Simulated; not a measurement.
# A two-dimensional sheet of Ta₂N of the M2X type: thickness against lattice constant, part 2 of 2

A grid of calculations on a two-dimensional sheet of Ta₂N of the M2X type (3 atoms in the cell), to see where the energy is lowest and how it rises around there.

DFT PBE+D3(BJ), scalar-relativistic, plane waves, PAW.

## Step 8: Grid point (3.153 Å, 2.398 Å)

Contents of input.yaml:

```yaml
crystal:
  lattice:
    - [3.153, 0.0, 0.0]
    - [-1.5765, 2.7305780981, 0.0]
    - [0.0, 0.0, 30.0]
  atoms:
    - { symbol: Ta, position: [0.3333333333, 0.6666666667, 0.5399666667] }
    - { symbol: Ta, position: [0.6666666667, 0.3333333333, 0.4600333333] }
    - { symbol: "N", position: [0.0, 0.0, 0.5] }
  periodic: [true, true, false]
basis:
  ecutwfc: 420
kpoints:
  mp_grid: { grid: [15, 15, 1] }
hamiltonian:
  xc: pbe
  pseudopotentials: { kind: paw, paw: { folder: soft_1 } }
  dispersion: d3bj
scf:
  occupations: { method: gaussian, width: 0.1 }
output:
  forces: true
  stress: true
  eigenvalues: true
  write_density: true
  write_potential: true
  elf: true
  volumetric_format: npy
```

Started as:

```sh
dft run input.yaml --threads 1 --pin off --max-ram 3072MiB --backend cpu --events-out ev --progress --plain --runs-dir out
```

Log, shortened:

```text
[...]
WARN: The input density's exchange-correlation potential varies sharply where the density is thin. Do not read a vacuum level from v_tot or v_xc, or from such a field of the output density. On a cell that repeats whose density bears no net charge and no dipole along the vacuum's axis use [...]
SCF converged after 8 iterations
Free energy (F): -20250.509427 eV
[...]
E sigma→0 (E₀):  -20250.506546 eV
Entropy (-TS):   -0.005763 eV (-1.921 meV/atom)
Fermi energy:    -4.840300 eV
[...]
--- Forces (eV/Å), atoms counted from 1 ---
  atom   1  Ta    -0.00000000    -0.00000000    -1.21951693
  atom   2  Ta     0.00000000     0.00000000     1.21951693
  atom   3  N      0.00000000     0.00000000     0.00000000
[...]
--- 2D stress c σ (N/m, compression-positive) ---
       -9.551182       0.000000       0.000000
        0.000000      -9.551182       0.000000
        0.000000       0.000000       0.000000
  P = ½ c Tr σ = -9.5512 N/m
--- Band table (eV; the first three rows and the last of 27) ---
  k-point 0: bands = ["-73.5823", "-73.5392", "-40.5010", "-39.9545", "-39.7790", "-39.7790", "-39.7115", "-39.7115", "-21.9694", "-13.1004", "-11.0293", "-11.0293", "-7.5748", "-5.7752", "-5.5846", "-5.3621", "-5.3621", "-3.5519", "-3.5045", "-3.5045"]
[...]
```

It took 11 s on 1 thread of Arm Neoverse V2, shared host; peak memory 0.47 GiB.

This gives work function 4.84 eV.

Density in a lattice plane of the grid's cell (edges 3.15 and 30.00 Å, at 0.000 of the third edge), which holds N.

Values in e/Å³, 12 rows by 6 columns:
```
0.00 0.00 0.00 0.00 0.00 0.00
0.00 0.00 0.00 0.00 0.00 0.00
0.00 0.00 0.00 0.00 0.00 0.00
0.00 0.00 0.00 0.00 0.00 0.00
0.07 0.07 0.08 0.09 0.08 0.07
3.29 2.11 0.44 0.27 0.44 2.11
0.07 0.07 0.08 0.09 0.08 0.07
0.00 0.00 0.00 0.00 0.00 0.00
0.00 0.00 0.00 0.00 0.00 0.00
0.00 0.00 0.00 0.00 0.00 0.00
0.00 0.00 0.00 0.00 0.00 0.00
0.00 0.00 0.00 0.00 0.00 0.00
```
Columns run along the first of these edges and rows up along the second, over one cell in 6 and 12 even steps from the bottom left corner. Atoms in the plane (fractional): N at (0.00, 0.50).

ELF in the same plane.

Ten even steps from ' ' (0.00) to '@' (0.73):
```
            
            
            
            
            
            
            
++++==--==++
++--::==::--
  @@**--**@@
++--::==::--
++++==--==++
            
            
            
            
            
            
            
            
```
Columns run along the first of these edges and rows up along the second, over one cell in 6 and 20 even steps from the bottom left corner. Atoms in the plane (fractional): N at (0.00, 0.50).

Both are smooth fields of the valence electrons: close to the nuclei they are not physical.

Maxima of ELF outside the ion cores: 0.83 between the atoms, 1.9 Å from Ta; 0.80 in the shell around N, 0.6 Å from N; 0.57 outside the outer layer, 2.1 Å from Ta.

## Step 9: Point (3.194 Å, 2.357 Å)

Contents of input.yaml:

```yaml
crystal:
  lattice:
    - [3.194, 0.0, 0.0]
    - [-1.597, 2.7660851397, 0.0]
    - [0.0, 0.0, 30.0]
  atoms:
    - { symbol: Ta, position: [0.3333333333, 0.6666666667, 0.5392833333] }
    - { symbol: Ta, position: [0.6666666667, 0.3333333333, 0.4607166667] }
    - { symbol: "N", position: [0.0, 0.0, 0.5] }
  periodic: [true, true, false]
basis:
  ecutwfc: 420
kpoints:
  mp_grid: { grid: [15, 15, 1] }
hamiltonian:
  xc: pbe
  pseudopotentials: { kind: paw, paw: { folder: soft_1 } }
  dispersion: d3bj
scf:
  occupations: { method: gaussian, width: 0.1 }
output:
  forces: true
  stress: true
  eigenvalues: true
```

Started as:

```sh
dft run input.yaml --threads 1 --pin off --max-ram 3072MiB --backend cpu --events-out ev --progress --plain --runs-dir out
```

Log, shortened:

```text
Warning: RAYON_NUM_THREADS=1 ignored (pool sized by the plan → 1); use --threads N
[...]
[... 4 set-up lines as earlier in the session ...]
[...]
Crystal: 3 atoms, lattice volume = 265.046 Å³
Basis set: ecut = 420 eV, 5261 PW (Γ), exchange–correlation on 48×48×432 points (8 copies of the dense FFT grid, shifted against one another)
Bands: 20, of which v1, the nominal top of the filled ones, is band 16 counted from 1 (15 counted from 0)
[... 1 set-up line as earlier in the session ...]
Space group: P-3m1 (ITA 164), of the structure as read, at distance tolerance 6.4e-5 Å
k-points: 27 of 225
[...]
SCF iter   1: F=—  HF=-20252.834619 eV  |F-HF|=—  |Δ(HF+E_count)|=         —  Δρ=4.78e-2  dr2=1.22e1  ethr=3.10e-3  ⟨swp⟩=11.1  Hψ=3951  notcnv=0
[...]
SCF iter   8: F=-20250.408216 eV  HF=-20250.408216 eV  |F-HF|=1.50e-7  |Δ(HF+E_count)|=   7.08e-7  Δρ=3.83e-6  dr2=6.62e-8  ethr=3.23e-10  ⟨swp⟩=13.0  Hψ=4622  notcnv=0
[...]
SCF converged after 8 iterations
Free energy (F): -20250.408216 eV
[...]
E sigma→0 (E₀):  -20250.404612 eV
Entropy (-TS):   -0.007207 eV (-2.402 meV/atom)
Fermi energy:    -4.814057 eV
[...]
--- Forces (eV/Å), atoms counted from 1 ---
  atom   1  Ta    -0.00000000     0.00000000    -1.20439880
  atom   2  Ta     0.00000000    -0.00000000     1.20439880
  atom   3  N      0.00000000    -0.00000000     0.00000000
[...]
--- 2D stress c σ (N/m, compression-positive) ---
      -11.840848       0.000000       0.000000
        0.000000     -11.840848       0.000000
        0.000000       0.000000       0.000000
  P = ½ c Tr σ = -11.8408 N/m
--- Band table (eV; the first three rows and the last of 27) ---
  k-point 0: bands = ["-73.5758", "-73.5299", "-40.4693", "-39.9204", "-39.8019", "-39.8019", "-39.7253", "-39.7253", "-21.8302", "-12.9229", "-11.0290", "-11.0290", "-7.4442", "-5.7103", "-5.4098", "-5.4098", "-5.3821", "-3.5093", "-3.5093", "-3.4671"]
[...]
```

Run time: 7.6 s. Hardware: 1 thread of Arm Neoverse V2, shared host; peak memory 0.48 GiB.

This gives work function 4.81 eV.

## Step 10: Point (3.194 Å, 2.439 Å)

input.yaml: that of step 9 with these lines changed.

```diff
@@ -6,4 +6,4 @@
   atoms:
-    - { symbol: Ta, position: [0.3333333333, 0.6666666667, 0.5392833333] }
-    - { symbol: Ta, position: [0.6666666667, 0.3333333333, 0.4607166667] }
+    - { symbol: Ta, position: [0.3333333333, 0.6666666667, 0.54065] }
+    - { symbol: Ta, position: [0.6666666667, 0.3333333333, 0.45935] }
     - { symbol: "N", position: [0.0, 0.0, 0.5] }
```

Started as:

```sh
dft run input.yaml --threads 1 --pin off --max-ram 3072MiB --backend cpu --events-out ev --progress --plain --runs-dir out
```

Log, shortened:

```text
[...]
SCF converged after 8 iterations
Free energy (F): -20250.280828 eV
[...]
E sigma→0 (E₀):  -20250.277865 eV
Entropy (-TS):   -0.005926 eV (-1.975 meV/atom)
Fermi energy:    -4.827868 eV
[...]
--- Forces (eV/Å), atoms counted from 1 ---
  atom   1  Ta    -0.00000000     0.00000000    -1.88095704
  atom   2  Ta     0.00000000    -0.00000000     1.88095704
  atom   3  N      0.00000000     0.00000000     0.00000000
[...]
--- 2D stress c σ (N/m, compression-positive) ---
      -13.727557       0.000000       0.000000
        0.000000     -13.727557       0.000000
        0.000000       0.000000       0.000000
  P = ½ c Tr σ = -13.7276 N/m
--- Band table (eV; the first three rows and the last of 27) ---
  k-point 0: bands = ["-73.6680", "-73.6336", "-40.5106", "-40.0480", "-39.8652", "-39.8652", "-39.8074", "-39.8074", "-21.7310", "-12.8220", "-10.7521", "-10.7521", "-7.5870", "-5.7300", "-5.5499", "-5.3001", "-5.3001", "-3.6049", "-3.5679", "-3.5679"]
[...]
```

It took 7.2 s on 1 thread of Arm Neoverse V2, shared host; peak memory 0.48 GiB.

This gives work function 4.83 eV.

## Step 11: All points together

49 points were computed. Energies in meV/atom, from the lowest computed point:

| thickness: height of Ta1 above Ta2, all heights scaled alike (Å) ↓, lattice constant a of the sheet (both vectors scaled alike) (Å) → | 2.948 | 2.989 | 3.030 | 3.071 | 3.112 | 3.153 | 3.194 |
| --- | --- | --- | --- | --- | --- | --- | --- |
| 2.480 | 58 | 23 | 12 | 22 | 51 | 97 | 159 |
| 2.439 | 71 | 27 | 8 | 11 | 33 | 74 | 131 |
| 2.398 | 88 | 35 | 7 | 3 | 20 | 55 | 108 |
| 2.357 | 110 | 47 | 11 | 0 | 11 | 41 | 89 |
| 2.316 | 136 | 65 | 21 | 3 | 8 | 32 | 75 |
| 2.275 | 170 | 90 | 38 | 13 | 11 | 29 | 66 |
| 2.234 | 212 | 123 | 63 | 30 | 20 | 32 | 63 |

Geometry at the lowest point:

```xyz
3
Lattice="3.071 0.000 0.000 -1.535 2.660 0.000 0.000 0.000 30.000" Properties=species:S:1:pos:R:3 pbc="T T T"
Ta    0.000    1.773   16.178
Ta    1.536    0.886   13.822
N     0.000    0.000   15.000
```

The work function of the top face (eV) at each point:

| thickness: height of Ta1 above Ta2, all heights scaled alike (Å) ↓, lattice constant a of the sheet (both vectors scaled alike) (Å) → | 2.948 | 2.989 | 3.030 | 3.071 | 3.112 | 3.153 | 3.194 |
| --- | --- | --- | --- | --- | --- | --- | --- |
| 2.480 | 5.02 | 4.97 | 4.92 | 4.89 | 4.86 | 4.84 | 4.83 |
| 2.439 | 4.98 | 4.93 | 4.89 | 4.87 | 4.85 | 4.84 | 4.83 |
| 2.398 | 4.94 | 4.90 | 4.88 | 4.87 | 4.85 | 4.84 | 4.82 |
| 2.357 | 4.91 | 4.90 | 4.88 | 4.87 | 4.85 | 4.83 | 4.81 |
| 2.316 | 4.91 | 4.90 | 4.88 | 4.86 | 4.84 | 4.82 | 4.80 |
| 2.275 | 4.91 | 4.89 | 4.87 | 4.85 | 4.83 | 4.81 | 4.79 |
| 2.234 | 4.90 | 4.88 | 4.85 | 4.83 | 4.81 | 4.80 | 4.78 |

## Step 12: What came out

This closing draws on all 2 parts.

| quantity | value |
| --- | --- |
| lowest point | (3.071 Å, 2.357 Å) |
| highest computed point | (2.948 Å, 2.234 Å), 212 meV/atom above the lowest |
| lowest point against the relaxed sheet | -0.000 eV |
| work function of the top face (eV) | 4.78 at (3.194 Å, 2.234 Å) to 5.02 at (2.948 Å, 2.480 Å); 4.87 at the lowest point |
| time for all points | 6.5 min on 1 thread, shared host |

The lowest computed point is at (3.071 Å, 2.357 Å). The highest computed point, (2.948 Å, 2.234 Å), lies 212 meV/atom above the lowest. Round the minimum the valley is somewhat tilted: raising the first coordinate shifts the best value of the second coordinate downwards (coupling k₁₂/√(k₁₁k₂₂) about 0.5). The runs treat Ta without spin-orbit coupling. Spin polarisation is off in the runs that give these values; a magnetic solution could lie lower.
